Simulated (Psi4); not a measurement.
# A workflow on BSiN2H5 (SMILES N[SiH]1BN1), part 2 of 2

Psi4 1.11. Earlier steps stand in the parts before.

### Step 5. The doublet anion: the energy at U-wB97X-D/def2-SVPD (density fitting) (run 4)

Contents of job.py:

```python
import psi4

psi4.set_memory(1600000000)
psi4.set_num_threads(1)
psi4.core.set_output_file('psi4.out', False)

m = psi4.geometry("""
-1 2
N
Si 1 1.720636
B 2 1.92413 1 127.40393
N 3 1.39039 2 62.39261 1 98.82232
H 1 1.010002 2 122.5113 4 -109.12682
H 1 1.009558 5 113.04109 2 -170.77573
H 2 1.485153 1 105.51912 6 -169.07258
H 3 1.197865 4 134.84414 2 178.5651
H 4 1.013903 3 135.72109 8 -0.66746
symmetry c1
""")

psi4.set_options({
    'basis': 'def2-SVPD',
    'reference': 'uks',
})

e, wfn = psi4.energy('WB97X-D', return_wfn=True)
print(f'WB97X-D energy: {e:.10f} Eh')
```

Started as:

```console
$ python job.py
```

psi4.out:

```text
[...]
  Running in c1 symmetry.
[...]
  Nuclear repulsion =  148.768660263532837
[...]
  Multiplicity = 2
[...]
  Nalpha       = 20
  Nbeta        = 19
[...]
    Number of basis functions: 124
[...]
   @DF-UKS iter   1:  -426.12565656287620   -1.57627e-01   7.63230e-03 DIIS/ADIIS
[...]
   @DF-UKS iter  13:  -426.60011400343473   -3.17156e-07   7.29811e-07 DIIS
[...]
   @S^2 Observed:                7.533876622E-01
[...]
    Orbital Energies [Eh]
    ---------------------
    Alpha Occupied:
       1A    -66.084849     2A    -14.262572     3A    -14.216692
       4A     -6.628693     5A     -5.207286     6A     -3.557491
       7A     -3.555672     8A     -3.553518     9A     -0.772625
      10A     -0.736389    11A     -0.464716    12A     -0.421262
      13A     -0.396301    14A     -0.313297    15A     -0.283927
      16A     -0.227778    17A     -0.189355    18A     -0.187687
      19A     -0.107768    20A      0.059706
    Alpha Virtual:
      21A      0.212704    22A      0.223898    23A      0.254729
      24A      0.263243    25A      0.285859    26A      0.295362
[...]
  @DF-UKS Final Energy:  -426.60011400343473
   => Energetics <=
    Nuclear Repulsion Energy =            148.7686602635328370
    One-Electron Energy =                -888.9020822388872602
    Two-Electron Energy =                 342.3350594528167221
    DFT Exchange-Correlation Energy =     -28.7992737954765019
    Empirical Dispersion Energy =          -0.0024776854205567
    VV10 Nonlocal Energy =                  0.0000000000000000
    Total Energy =                       -426.6001140034347259
[...]
 Multipole Moments:
 ------------------------------------------------------------------------------------
     Multipole            Electronic (a.u.)      Nuclear  (a.u.)        Total (a.u.)
 ------------------------------------------------------------------------------------
 L = 1.  Multiply by 2.5417464519 to convert [e a0] to [Debye]
 Dipole X            :          0.1971681            0.7793535            0.9765217
 Dipole Y            :          0.0300564            1.1146442            1.1447007
 Dipole Z            :          0.8073548           -2.2031645           -1.3958097
 Magnitude           :                                                    2.0523691
[...]
```

The script printed:

```text
WB97X-D energy: -426.6001140034 Eh
```

Wall time 24 s (1 thread of Intel Xeon Platinum 8259CL at 2.50GHz (Skylake/Cascade Lake), shared host); peak memory 0.99 GiB.

### Step 6. The doublet anion: a structure relaxation at U-wB97X-D/def2-SVPD (density fitting) (run 5)

Contents of bh5n2si.in:

```
memory 1600 MB

molecule {
  -1 2
  N     -1.21258245     3.03504378     0.39187251
  Si     0.48383603     0.33272786     1.01805404
  B     -0.43373561    -3.08983260     0.20245203
  N      1.24191856    -1.86212290    -1.40640977
  H     -0.42434745     4.77289450     0.42948939
  H     -2.98520981     3.03425198    -0.31342431
  H      2.72762502     1.17602381     2.47780889
  H     -1.40445390    -5.13445580     0.23809415
  H      2.16816782    -2.30905824    -3.02299866
  units bohr
  symmetry c1
}

set {
  reference    uks
  geom_maxiter 50
}

opt("wb97x-d/def2-SVPD")
```

Started as:

```console
$ psi4 bh5n2si.in bh5n2si.out -n 1
```

bh5n2si.out:

```text
[...]
  Running in c1 symmetry.
[...]
  Nuclear repulsion =  148.768684947590515
[...]
  Multiplicity = 2
[...]
  Nalpha       = 20
  Nbeta        = 19
[...]
    Number of basis functions: 124
[...]
   @DF-UKS iter   1:  -426.12565635393639   -1.57625e-01   7.63230e-03 DIIS/ADIIS
[...]
   @DF-UKS iter   9:  -426.62100732455008   -2.17142e-11   6.60393e-09 DIIS
[...]
   @S^2 Observed:                7.578839434E-01
[...]
  @DF-UKS Final Energy:  -426.62100732455008
   => Energetics <=
    Nuclear Repulsion Energy =            146.3309540856819524
    One-Electron Energy =                -884.2708098842797426
    Two-Electron Energy =                 340.0843247694147635
    DFT Exchange-Correlation Energy =     -28.7628878215821331
    Empirical Dispersion Energy =          -0.0025884737849163
    VV10 Nonlocal Energy =                  0.0000000000000000
    Total Energy =                       -426.6210073245500780
[...]
 Multipole Moments:
 ------------------------------------------------------------------------------------
     Multipole            Electronic (a.u.)      Nuclear  (a.u.)        Total (a.u.)
 ------------------------------------------------------------------------------------
 L = 1.  Multiply by 2.5417464519 to convert [e a0] to [Debye]
 Dipole X            :         -0.6652297            1.3545468            0.6893171
 Dipole Y            :         -0.7971872            2.0617945            1.2646073
 Dipole Z            :         -0.0554406           -0.3437974           -0.3992380
 Magnitude           :                                                    1.4945837
[...]
  -Total Gradient:
     Atom            X                  Y                   Z
    ------   -----------------  -----------------  -----------------
       1       -0.000098413985    -0.000080765056    -0.000010849231
       2       -0.000096890216    -0.000088906253     0.000054365202
       3       -0.000152440532    -0.000057958562     0.000044841200
       4       -0.000132518997    -0.000161825759    -0.000019933381
       5       -0.000108146791    -0.000078511674     0.000022594115
       6       -0.000083197283    -0.000074240215    -0.000034364737
       7       -0.000145099173    -0.000107153707     0.000052711811
       8       -0.000146464403    -0.000101379515    -0.000020735721
       9       -0.000064115119    -0.000076285186     0.000065577703
[...]
    Final optimized geometry and variables:
    Molecular point group: c1
    Full point group: C1
    Geometry (in Bohr), charge = -1, multiplicity = 2:
    N           -1.106094640141     3.246041948939     0.538970368233
    SI           0.358921646105     0.237096259273     0.944713707926
    B           -0.893154634975    -2.955896211009    -0.484617110008
    N            0.960713225388    -1.478501093558    -1.958161093991
    H           -0.131666023474     4.497285437996    -0.542535608505
    H           -2.880978295564     3.084066624101    -0.171783957036
    H            2.940395310354     0.977722503349     1.949672232894
    H           -0.788623604090    -5.207176854731     0.014079302636
    H            2.673959444899    -2.202755814693    -2.461800643022
    Psi4 run time: 0:09:55.67
[...]
```

Standard output:

```text
Optimizer: Optimization complete!
```

Run time: 10 min. Hardware: 1 thread of Intel Xeon Platinum 8259CL at 2.50GHz (Skylake/Cascade Lake), shared host; peak memory 1.1 GiB.

Step by step:

```tsv
step	energy from the first frame kept (eV)	largest force (eV/Å)
0	0.0000	3.2978
1	-0.2076	1.1107
2	-0.2560	0.4431
3	-0.2733	0.3927
4	-0.3202	0.4294
5	-0.3639	0.6893
6	-0.3765	0.7188
7	-0.3976	0.5573
8	-0.4343	0.5041
9	-0.4900	0.5300
10	-0.5385	0.5896
11	-0.5525	0.3572
12	-0.5596	0.2210
13	-0.5649	0.2094
14	-0.5672	0.1222
15	-0.5685	0.0496
16	-0.5687	0.0326
17	-0.5686	0.0175
18	-0.5686	0.0161
19	-0.5685	0.0137
20	-0.5685	0.0108
```

After the run. Bond lengths: N1–Si2 1.784 Å, Si2–B3 1.966 Å, Si2–N4 1.813 Å, B3–N4 1.477 Å, N1–H5 1.016 Å, N1–H6 1.015 Å, Si2–H7 1.517 Å, B3–H8 1.221 Å, N4–H9 1.020 Å. Some angles: N1–Si2–B3 125.0°, N1–Si2–N4 114.9°, B3–Si2–N4 45.8°, Si2–B3–N4 61.6°, Si2–N4–B3 72.6°, N1–Si2–H7 101.7°, B3–Si2–H7 131.3°, N4–Si2–H7 105.6°, Si2–N1–H5 115.4°, Si2–N1–H6 111.8°.

### Step 7. Results

The summary covers parts 1 to 2.

| quantity | value |
| --- | --- |
| run 1, wB97X-D/def2-SVPD: total energy at the end | -426.65727 Eh |
| run 1, wB97X-D/def2-SVPD: dipole moment | 1.85 D |
| run 1, wB97X-D/def2-SVPD: HOMO energy | -8.46 eV |
| run 1, wB97X-D/def2-SVPD: LUMO energy | 1.51 eV |
| run 1, wB97X-D/def2-SVPD: HOMO–LUMO gap | 9.96 eV |
| run 1, wB97X-D/def2-SVPD: dispersion energy | -6.51 kJ/mol |
| doublet cation, run 2: total energy | -426.33246 Eh |
| doublet cation, run 2: HOMO energy (highest over α and β) | -15.47 eV |
| doublet cation, run 2: LUMO energy (lowest over α and β) | -9.23 eV |
| doublet cation, run 2: dispersion energy | -6.51 kJ/mol |
| doublet cation, run 2: ⟨S²⟩ | 0.759 |
| doublet cation, run 3: total energy at the end | -426.36973 Eh |
| doublet cation, run 3: HOMO energy (highest over α and β) | -13.87 eV |
| doublet cation, run 3: LUMO energy (lowest over α and β) | -7.10 eV |
| doublet cation, run 3: dispersion energy | -6.41 kJ/mol |
| doublet cation, run 3: ⟨S²⟩ | 0.754 |
| doublet anion, run 4: total energy | -426.60011 Eh |
| doublet anion, run 4: HOMO energy (highest over α and β) | 1.62 eV |
| doublet anion, run 4: LUMO energy (lowest over α and β) | 5.74 eV |
| doublet anion, run 4: dispersion energy | -6.51 kJ/mol |
| doublet anion, run 4: ⟨S²⟩ | 0.753 |
| doublet anion, run 5: total energy at the end | -426.62101 Eh |
| doublet anion, run 5: HOMO energy (highest over α and β) | 0.02 eV |
| doublet anion, run 5: LUMO energy (lowest over α and β) | 5.64 eV |
| doublet anion, run 5: dispersion energy | -6.80 kJ/mol |
| doublet anion, run 5: ⟨S²⟩ | 0.758 |
| adiabatic electron affinity (to the doublet anion, no zero-point term) | -0.987 eV |
| adiabatic ionisation energy (to the doublet cation, no zero-point term) | 7.824 eV |

**Reading.** The adiabatic electron affinity (to the doublet anion, no zero-point term) is −0.99 eV (−22.8 kcal/mol). A negative value puts this state of the anion above the relaxed parent: the electron is not bound at this level, and such a value depends on the basis. The adiabatic ionisation energy (to the doublet cation, no zero-point term) is 7.82 eV (180 kcal/mol). The optimisation (run 1, wB97X-D/def2-SVPD) took 6 steps and changed the energy by -0.014 eV. The optimisation (doublet cation, run 3) took 12 steps and changed the energy by -1.014 eV. The HOMO (doublet anion, run 4) lies at positive energy, 1.62 eV; only total energies tell whether the electron is bound.
